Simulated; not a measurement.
# C3H6FIn: the cost of one run

All numbers below are computed with an electronic-structure code (RKS r2SCANh-D4/def2-SVP).

## Step 1: The starting structure

Bond lengths: C1–In2 2.218 Å, In2–C3 2.228 Å, C3–C4 1.314 Å, C4–F5 1.387 Å, C1–H6 1.089 Å, C1–H7 1.088 Å, C1–H8 1.088 Å, In2–H9 1.744 Å, C3–H10 1.081 Å, C4–H11 1.084 Å. Angles (14 of 15 angles, heavy atoms first): C1–In2–C3 121.4°, In2–C3–C4 105.2°, C3–C4–F5 117.9°, C1–In2–H9 125.1°, C3–In2–H9 113.5°, In2–C1–H6 107.5°, In2–C1–H7 110.9°, In2–C1–H8 110.3°, In2–C3–H10 136.9°, C4–C3–H10 117.9°, C3–C4–H11 131.9°, F5–C4–H11 110.2°, H6–C1–H7 109.4°, H6–C1–H8 109.5°.

Coordinates:

```xyz
11

C    -2.1083    0.5364    0.4245
In    0.0333    0.3204    0.9604
C     1.6283    0.3512   -0.5954
C     1.7064   -0.8851   -1.0344
F     0.8589   -1.8285   -0.4732
H    -2.1935    0.3913   -0.6514
H    -2.4757    1.5269    0.6868
H    -2.7036   -0.2140    0.9414
H     0.6411    0.0595    2.5737
H     2.2844    1.0872   -1.0391
H     2.3288   -1.3452   -1.7932
```

## Step 2: Relaxing the start

The input, input.yaml:

```yaml
crystal:
  periodic: [false, false, false]
  atoms:
    - { symbol: C, position_ang: [-2.10829, 0.53645, 0.42448] }
    - { symbol: In, position_ang: [0.03325, 0.32036, 0.96037] }
    - { symbol: C, position_ang: [1.62827, 0.35123, -0.5954] }
    - { symbol: C, position_ang: [1.70637, -0.88515, -1.03438] }
    - { symbol: F, position_ang: [0.85894, -1.82853, -0.47323] }
    - { symbol: H, position_ang: [-2.19351, 0.39129, -0.65136] }
    - { symbol: H, position_ang: [-2.47569, 1.52692, 0.68679] }
    - { symbol: H, position_ang: [-2.70361, -0.21402, 0.94139] }
    - { symbol: H, position_ang: [0.64106, 0.05946, 2.57366] }
    - { symbol: H, position_ang: [2.28441, 1.0872, -1.03911] }
    - { symbol: H, position_ang: [2.3288, -1.34521, -1.79321] }
basis:
  gaussian: { orbitals: def2-SVP }
hamiltonian:
  xc: r2scanh
  dispersion: d4
relax:
  f_tol: 0.02
  max_steps: 40
scf:
  lower_state_search: "off"
output:
  orbitals: {}
```

On the command line:

```console
> dft run input.yaml --threads 2 --pin off --max-ram 3072MiB --backend cpu --events-out ev --progress --plain --runs-dir out
```

What time and memory should one allow on 2 threads of Arm Neoverse N1, shared host?

About 4.1 min, with a peak of 0.25 GiB.
